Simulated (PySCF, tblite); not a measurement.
# C6H10BBrF2: geometry, infrared bands and NMR shifts

What infrared bands and NMR shifts should C6H10BBrF2 (`C[C@H]1C[C@](BBr)(C(F)F)C1`) show?

Programs: tblite 0.8.0 and PySCF 2.14.0, with density-fitted response routines of our own. Each step states its level of theory. These are calculated values for one molecule in the gas phase, unless marked as measured. Atoms are numbered from 0 throughout.

### 1 The molecule as given

20 atoms, charge 0, multiplicity 1; geometry from: force field or distance geometry start.

Bonds of the start (Å): C0–C1 1.54, C1–C2 1.52, C2–C3 1.56, C3–B4 1.60, B4–Br5 2.01, C3–C6 1.54, C6–F7 1.37, C6–F8 1.38, C3–C9 1.53, C9–C1 1.52, C0–H10 1.11, C0–H11 1.11, C0–H12 1.09, C1–H13 1.12, C2–H14 1.12, C2–H15 1.12, B4–H16 1.18, C6–H17 1.12, C9–H18 1.11, C9–H19 1.12.

### 2 Relaxing the molecule with GFN2-xTB

Job settings and geometry (Å):

```
{"job": {"kind": "relax", "xc": "GFN2-xTB", "basis": "xTB"}, "charge": 0, "multiplicity": 1}
C      2.437600     0.139300     0.223400
C      1.131300    -0.673700     0.180600
C      0.008000    -0.067100     1.011100
C     -0.825400     0.129800    -0.286900
B     -1.106200     1.668700    -0.631800
Br    -1.689700     2.208000    -2.481900
C     -2.102600    -0.737400    -0.300500
F     -2.657700    -0.745100    -1.557800
F     -3.023300    -0.249200     0.607700
C      0.321400    -0.492200    -1.088700
H      2.232200     1.206800    -0.024400
H      2.876000     0.080800     1.238900
H      3.145900    -0.270100    -0.500600
H      1.307500    -1.751600     0.431900
H      0.279700     0.892800     1.520900
H     -0.441100    -0.799100     1.729900
H     -0.903800     2.519900     0.164000
H     -1.869400    -1.795600    -0.015700
H      0.069800    -1.464000    -1.556100
H      0.804600     0.209800    -1.813100
```

On the command line:

```sh
$ OMP_NUM_THREADS=1 python probes_run.py task.json out
```

This one command runs all jobs of the session in turn.

Log:

```text
step      E/eV     max force
  0    -891.05772    2.037
  1    -891.27002    1.649
  2    -891.40576    0.760
  3    -891.43393    0.472
  4    -891.44840    0.300
  5    -891.45380    0.227
  6    -891.46007    0.152
  7    -891.46269    0.144
  8    -891.46443    0.121
  9    -891.46530    0.082
 10    -891.46617    0.085
 11    -891.46695    0.059
 12    -891.46760    0.061
 13    -891.46810    0.062
 14    -891.46863    0.061
 15    -891.46934    0.059
 16    -891.47027    0.083
 17    -891.47125    0.078
 18    -891.47210    0.058
 19    -891.47285    0.069
 20    -891.47371    0.075
 21    -891.47476    0.072
 22    -891.47580    0.079
 23    -891.47670    0.069
 24    -891.47753    0.072
 25    -891.47842    0.074
 26    -891.47939    0.084
 27    -891.48039    0.088
 28    -891.48160    0.086
 29    -891.48344    0.136
 30    -891.48651    0.175
 31    -891.49072    0.167
 32    -891.49429    0.165
 33    -891.48736    0.545
 34    -891.49835    0.145
 35    -891.49972    0.105
 36    -891.50146    0.084
 37    -891.50414    0.095
 38    -891.50519    0.098
 39    -891.50730    0.099
 40    -891.50903    0.101
 41    -891.51101    0.091
 42    -891.51274    0.114
 43    -891.51438    0.144
 44    -891.51691    0.161
 45    -891.52079    0.138
 46    -891.52599    0.124
 47    -891.52907    0.154
 48    -891.53209    0.133
 49    -891.53419    0.175
 50    -891.53578    0.157
 51    -891.53774    0.118
 52    -891.53994    0.144
 53    -891.54163    0.115
 54    -891.54338    0.109
 55    -891.54558    0.133
 56    -891.54766    0.255
 57    -891.55240    0.164
 58    -891.55754    0.154
 59    -891.56187    0.138
 60    -891.56430    0.121
 61    -891.56841    0.148
 62    -891.55910    0.610
 63    -891.57217    0.100
 64    -891.57365    0.087
 65    -891.57691    0.159
 66    -891.57812    0.097
 67    -891.58028    0.058
 68    -891.58151    0.062
 69    -891.58239    0.068
 70    -891.58337    0.090
 71    -891.58457    0.072
 72    -891.58555    0.094
 73    -891.58676    0.092
 74    -891.58813    0.086
 75    -891.58951    0.073
 76    -891.59062    0.068
 77    -891.59153    0.089
 78    -891.59214    0.080
 79    -891.59275    0.054
 80    -891.59326    0.050
 81    -891.59374    0.056
 82    -891.59416    0.070
 83    -891.59466    0.075
 84    -891.59519    0.067
 85    -891.59582    0.053
 86    -891.59644    0.047
 87    -891.59697    0.055
 88    -891.59749    0.052
 89    -891.59805    0.046
 90    -891.59853    0.045
 91    -891.59884    0.043
 92    -891.59906    0.046
 93    -891.59927    0.042
 94    -891.59954    0.054
 95    -891.59981    0.049
 96    -891.60008    0.055
 97    -891.60033    0.042
 98    -891.60060    0.041
 99    -891.60079    0.043
100    -891.60123    0.055
101    -891.60167    0.065
102    -891.60212    0.046
103    -891.60242    0.027
104    -891.60256    0.025
105    -891.60259    0.046
106    -891.60270    0.024
107    -891.60278    0.023
108    -891.60290    0.026
109    -891.60306    0.025
110    -891.60315    0.029
111    -891.60332    0.031
112    -891.60347    0.030
113    -891.60365    0.031
114    -891.60386    0.037
115    -891.60415    0.036
116    -891.60445    0.036
117    -891.60467    0.033
118    -891.60482    0.029
119    -891.60495    0.023
120    -891.60508    0.020
121    -891.60517    0.030
122    -891.60517    0.040
123    -891.60530    0.028
124    -891.60537    0.024
125    -891.60557    0.026
126    -891.60572    0.023
127    -891.60594    0.025
128    -891.60611    0.029
129    -891.60638    0.031
130    -891.60667    0.026
131    -891.60687    0.024
132    -891.60698    0.017
133    -891.60703    0.013
134    -891.60707    0.011
135    -891.60710    0.009
```

Along the way: (not every step is listed)

```tsv
step	energy from step 0 (eV)	largest force (eV/Å)
0	0.0000	2.0367
1	-0.2123	1.6485
2	-0.3480	0.7599
3	-0.3762	0.4721
4	-0.3907	0.2999
5	-0.3961	0.2273
6	-0.4023	0.1521
7	-0.4050	0.1437
8	-0.4067	0.1209
20	-0.4160	0.0752
32	-0.4366	0.1645
44	-0.4592	0.1609
56	-0.4899	0.2552
68	-0.5238	0.0623
80	-0.5355	0.0497
92	-0.5413	0.0457
104	-0.5448	0.0248
116	-0.5467	0.0364
128	-0.5484	0.0288
130	-0.5489	0.0263
131	-0.5491	0.0235
132	-0.5493	0.0171
133	-0.5493	0.0131
134	-0.5494	0.0110
135	-0.5494	0.0090
```

Distances of close pairs at the start and the end, largest changes first:

```tsv
bond	before (Å)	after (Å)	change (Å)
B4–Br5	2.014	1.855	-0.159
C2–H14	1.120	1.089	-0.032
C2–H15	1.120	1.089	-0.031
C9–H19	1.118	1.089	-0.030
C1–H13	1.121	1.092	-0.029
C3–C9	1.531	1.559	+0.028
C0–H10	1.115	1.088	-0.027
C6–F8	1.382	1.359	-0.024
```

The next job starts from the end point, and lists it.

### 3 Harmonic vibrations with GFN2-xTB

Job settings and geometry (Å):

```
{"job": {"kind": "ir", "xc": "GFN2-xTB", "basis": "xTB"}, "charge": 0, "multiplicity": 1}
C      2.488246    -0.013975     0.092601
C      1.109518    -0.646164     0.142718
C      0.052965     0.132786     0.945895
C     -0.886759     0.186444    -0.296647
B     -1.378073     1.614940    -0.765267
Br    -0.117223     2.951585    -1.017744
C     -2.036776    -0.798516    -0.127174
F     -2.712688    -0.965574    -1.293876
F     -2.947372    -0.338784     0.770218
C      0.258097    -0.469891    -1.126528
H      2.418735     1.030259    -0.204794
H      2.963708    -0.064619     1.069401
H      3.116404    -0.536521    -0.625196
H      1.190886    -1.689454     0.454133
H      0.401623     1.111814     1.270257
H     -0.377991    -0.383570     1.801904
H     -2.504128     1.863935    -0.961594
H     -1.716817    -1.796023     0.212092
H     -0.038747    -1.383135    -1.639196
H      0.711243     0.205141    -1.850289
```

Log:

```text
mode    cm-1     km/mol
  1      31.6      2.80
  2      39.6      0.23
  3      73.9      7.47
  4     121.7      5.31
  5     162.4      0.11
  6     173.3      2.04
  7     201.1      0.58
  8     233.4      0.00
  9     279.8      7.54
 10     330.9      0.00
 11     435.4      4.29
 12     470.7      7.77
 13     477.6      6.07
 14     535.7     12.99
 15     621.7      9.63
 16     677.9     69.11
 17     763.2      0.69
 18     827.9      2.47
 19     860.0     12.18
 20     897.6     29.09
 21     910.2      0.46
 22     967.3      1.24
 23     968.6     25.91
 24    1017.3    106.05
 25    1040.3     64.17
 26    1060.3    119.66
 27    1074.0     62.23
 28    1076.4     26.71
 29    1102.9     81.58
 30    1143.8      4.67
 31    1156.7     32.12
 32    1198.1      4.14
 33    1244.8      1.39
 34    1249.5      0.79
 35    1258.3     52.75
 36    1260.6      0.01
 37    1277.0     11.90
 38    1287.6     35.36
 39    1333.5      6.69
 40    1415.1      7.61
 41    1470.6      8.25
 42    1479.5      3.98
 43    1495.6      0.62
 44    1498.3      0.30
 45    2663.8     62.68
 46    2885.5     36.90
 47    2963.0     28.27
 48    3003.7      7.72
 49    3007.3     67.60
 50    3012.6      6.46
 51    3014.6     35.19
 52    3037.3     40.05
 53    3038.1     30.16
 54    3041.7     22.06
```

Which atoms move in the most intense modes:

```tsv
cm⁻¹	km/mol	atoms
678	69.1	H16 48 %, B4 39 %
1017	106.0	C6 52 %, F7 13 %, F8 13 %
1040	64.2	C3 28 %, H19 11 %, H14 11 %
1060	119.7	C6 28 %, H16 13 %
1074	62.2	H16 55 %, C6 12 %, B4 11 %
1103	81.6	C3 24 %, C6 12 %, C1 11 %
2664	62.7	H16 92 %
3007	67.6	H18 39 %, H19 21 %, H15 15 %, H14 10 %
```

### 4 Nuclear shieldings: PBE0/pcSseg-1

Settings changed since step 3:

```diff
@@ -1,2 +1,2 @@
-{"job": {"kind": "ir", "xc": "GFN2-xTB", "basis": "xTB"}, "charge": 0, "multiplicity": 1}
+{"job": {"kind": "nmr", "xc": "PBE0", "basis": "pcSseg-1"}, "charge": 0, "multiplicity": 1}
 C      2.488246    -0.013975     0.092601
```

Level: GIAO PBE0/pcSseg-1 NMR shielding, non-relativistic, gas phase.

Log:

```text
coarse grid: 78912 points
cycle   1  E = -3032.1315090522  dE =  1.236e-01  |g| = 9.880e-01  |ddm| = 4.131e+00
cycle   2  E = -3032.0701438174  dE =  6.137e-02  |g| = 1.045e+00  |ddm| = 1.088e+00
cycle   3  E = -3032.2292224318  dE = -1.591e-01  |g| = 1.950e-01  |ddm| = 7.294e-01
cycle   4  E = -3032.2345131713  dE = -5.291e-03  |g| = 4.788e-02  |ddm| = 1.315e-01
cycle   5  E = -3032.2348254318  dE = -3.123e-04  |g| = 1.146e-02  |ddm| = 4.613e-02
cycle   6  E = -3032.2348562392  dE = -3.081e-05  |g| = 2.895e-03  |ddm| = 1.434e-02
cycle   7  E = -3032.2348581608  dE = -1.922e-06  |g| = 6.542e-04  |ddm| = 3.460e-03
final grid: 168464 points
cycle   8  E = -3032.2347744056  dE = -1.238e-07  |g| = 7.473e-04  |ddm| = 3.242e-03
cycle   9  E = -3032.2347743403  dE =  6.527e-08  |g| = 8.982e-04  |ddm| = 1.430e-03
cycle  10  E = -3032.2347745482  dE = -2.079e-07  |g| = 8.351e-05  |ddm| = 8.427e-04
cycle  11  E = -3032.2347745498  dE = -1.534e-09  |g| = 1.133e-05  |ddm| = 9.370e-05
cycle  12  E = -3032.2347745498  dE = -2.592e-11  |g| = 5.493e-06  |ddm| = 1.507e-05
converged SCF energy = -3032.2347745498

GIAO shielding tensors (ppm)
atom      isotropic    diamagn.    paramagn.     s11        s22        s33       span
  0 C      164.152     245.822     -81.670    151.715    156.469    184.273     32.559
  1 C      161.972     250.841     -88.869    152.279    162.166    171.471     19.192
  2 C      151.804     249.079     -97.275    134.422    150.810    170.179     35.757
  3 C      142.540     257.866    -115.326    116.456    154.844    156.321     39.865
  4 B       17.858     189.051    -171.193    -43.494    -10.758    107.828    151.322
  5 Br    2084.353    3125.104   -1040.751   1338.142   2033.626   2881.291   1543.150
  6 C       58.916     243.153    -184.237     41.771     63.275     71.701     29.930
  7 F      308.281     471.563    -163.282    223.269    343.994    357.579    134.310
  8 F      308.634     472.008    -163.374    223.840    344.129    357.934    134.094
  9 C      151.853     250.137     -98.284    134.549    150.375    170.635     36.086
 10 H       30.054      30.416      -0.362     24.680     31.053     34.428      9.748
 11 H       30.550      28.870       1.680     26.149     27.552     37.948     11.799
 12 H       30.567      28.717       1.850     26.206     27.574     37.922     11.716
 13 H       29.233      32.573      -3.340     24.124     29.275     34.300     10.175
 14 H       29.673      32.767      -3.094     27.035     30.017     31.967      4.932
 15 H       29.501      32.143      -2.642     25.648     28.218     34.636      8.988
 16 H       23.688      27.954      -4.266     20.479     22.148     28.438      7.960
 17 H       25.268      29.949      -4.682     23.229     25.245     27.329      4.100
 18 H       29.489      32.040      -2.551     25.591     28.286     34.590      8.999
 19 H       29.707      32.752      -3.046     27.106     30.015     31.999      4.893
```

Wall time 2.2 min (1 thread of Arm Neoverse N1, shared host); peak memory 1.1 GiB.

The references, computed at this level on geometries of the same kind, shield at (ppm): 1H TMS 31.72, 13C TMS 186.9, 19F CFCl3 170.9, 11B BF3·OEt2 100.1, 79Br HBr 2622. Their shielding less the atom's gives the shift. The references are single molecules in the gas phase, so shifts against H2O, NH3, PH3, H3PO4 or CFCl3 are not on the usual liquid scales and can be off by tens of ppm. Atoms listed in one row are averaged.

```tsv
atoms	environment	σ (ppm)	δ (ppm)	δ scaled to CDCl3
C6	sp3 CH bonded to 2 F	58.9	128.0	123.0
C3	fully substituted sp3 carbon bonded to B	142.5	44.4	41.4
C2, C9	sp3 CH2 in a ring	151.8	35.1	32.3
C1	sp3 CH in a ring	162.0	25.0	22.4
C0	methyl carbon	164.2	22.8	20.3
H16	hydrogen on a boron bonded to C, Br	23.69	8.03	–
H17	hydrogen on an sp3 CH bonded to 2 F	25.27	6.45	6.19
H13	hydrogen on an sp3 CH in a ring	29.23	2.48	2.45
H15, H18	hydrogen on an sp3 CH2 in a ring	29.49	2.22	2.20
H14, H19	hydrogen on an sp3 CH2 in a ring	29.69	2.03	2.02
H10, H11, H12	hydrogen on a methyl carbon	30.39	1.33	1.36
B4	boron bonded to C, Br, H	17.9	82.2	–
Br5	bromine bonded to B	2084	538	–
F7, F8	fluorine of a CF2 group	308.5	-137.5	–
```

The scaled column applies a straight-line fit of computed shieldings to shifts measured in CDCl3, with any fitted terms for Cl, Br or S neighbours, and one for carbons that bear F (root-mean-square error 0.16 ppm for H, 1.9 ppm for C).

The run also stored atomic charges by several schemes (e):

```tsv
atoms	Mulliken	IAO	Hirshfeld	ESP fit
C0	-0.19	-0.42	-0.12	-0.54
C1	-0.38	-0.10	-0.02	0.41
C2, C9	0.00	-0.25	-0.07	-0.42
C3	-0.77	-0.15	-0.08	0.42
B4	0.41	0.03	0.13	-0.04
Br5	-0.21	0.02	0.01	-0.06
C6	0.66	0.45	0.14	0.36
F7, F8	-0.31	-0.31	-0.10	-0.25
```

Mayer bond orders: C0–C1 1.04, C1–C2 0.99, C2–C3 0.97, C3–B4 0.88, B4–Br5 1.16, C3–C6 0.98, C6–F7 0.94, C6–F8 0.94, C3–C9 0.97, C9–C1 0.99.

Ring of atoms C1, C2, C3, C9: NICS(0) 0.8, NICS(1) 0.1, NICS(1)zz 2.5 ppm (means of both faces).

Orbitals, density, ELF and potential are computed afterwards from the orbital file.

Frontier orbitals at PBE0/pcSseg-1, with the share of their density that lies nearest to each atom:

```tsv
orbital	energy (eV)	lies on
HOMO	-8.11	Br5 46 %; C3 13 %; H16 12 %
LUMO	-1.67	B4 55 %; Br5 14 %; H16 13 %
```

ELF in a plane through or near 10 of the atoms.

Ten even steps from ' ' (0.00) to '@' (1.00):
```
                                                        
                          ..::--::..                    
                      ..--++**####++::                  
                    ::==######%%%%##==                  
                  ..==####--##==++**..                  
                    --%%%%::--::**++==%%@@@@%%::        
            ++@@##..  ==####**##**..**@@@@@@@@**        
          ..%%@@@@@@..      ..==::##--@@@@@@@@==        
          ..++@@@@@@::      ::##@@@@++----..            
        ..::==....**++::....==..==**==                  
        ..--**----@@++::++::--====@@##--..              
          ..----==**--====..  ..++**%%  --              
                ..##@@@@##..    **@@@@**..              
                --@@@@@@%%    ..@@@@@@%%                
                ..%%@@@@++      @@@@@@%%..              
                                  ....                  
                                                        
                                                        
                                                        
                                                        
```
The map spans 11.4 Å across and 11.3 Å up, centred on the molecule. Atoms in the plane (x, y in Å): C0 (-2.5, 0.0), C1 (-1.1, -0.6), C3 (0.9, 0.2), B4 (1.5, 1.6), Br5 (0.3, 3.1), C6 (2.0, -0.9), H10 (-2.4, 1.1), H13 (-1.3, -1.7), H16 (2.6, 1.9), H17 (1.6, -1.9).

On the surface of density 0.002 e/bohr³ the electrostatic potential runs from -0.93 V near F8 to 1.22 V near B4.

### 5 Summary of results

| quantity | value |
| --- | --- |
| strongest single infrared mode (GFN2-xTB) | 1060 cm⁻¹, 120 km/mol |
| zero-point energy (GFN2-xTB) | 95.6 kcal/mol |
| 13C shifts against TMS (PBE0/pcSseg-1, means over atoms taken as alike) | 128.0, 44.4, 35.1, 25.0, 22.8 ppm |
| 1H shifts against TMS (PBE0/pcSseg-1, means over atoms taken as alike) | 8.03, 6.45, 2.48, 2.22, 2.03, 1.33 ppm |
| 11B shifts against BF3·OEt2 (PBE0/pcSseg-1) | 82.2 ppm |
| 79Br shifts against HBr (PBE0/pcSseg-1) | 538 ppm |
| 19F shifts against CFCl3 (PBE0/pcSseg-1, means over atoms taken as alike) | -137.5 ppm |
| surface potential, least and greatest | -0.93 V and 1.22 V |

What this shows: Relaxing lowered the energy by 0.549 eV in 135 steps; the close pair that moved most is B4–Br5, from 2.014 to 1.855 Å. No mode is imaginary among the 54: a minimum at this level. The strongest single mode, at 1060 cm⁻¹, is spread over many atoms; the largest shares are those of C6, H16. Unscaled tight-binding wavenumbers are off by several per cent, some by more. Its intensities can rank the bands wrongly. At PBE0/pcSseg-1: The widest tensor belongs to Br5: span 1543 ppm, with a paramagnetic part of -1041 ppm. By nearest atom (PBE0/pcSseg-1), the HOMO sits on Br5 46 %; C3 13 % and the LUMO on B4 55 %; Br5 14 %. Spin-orbit coupling is left out, which matters for shieldings and couplings at and beside the heavy atoms.
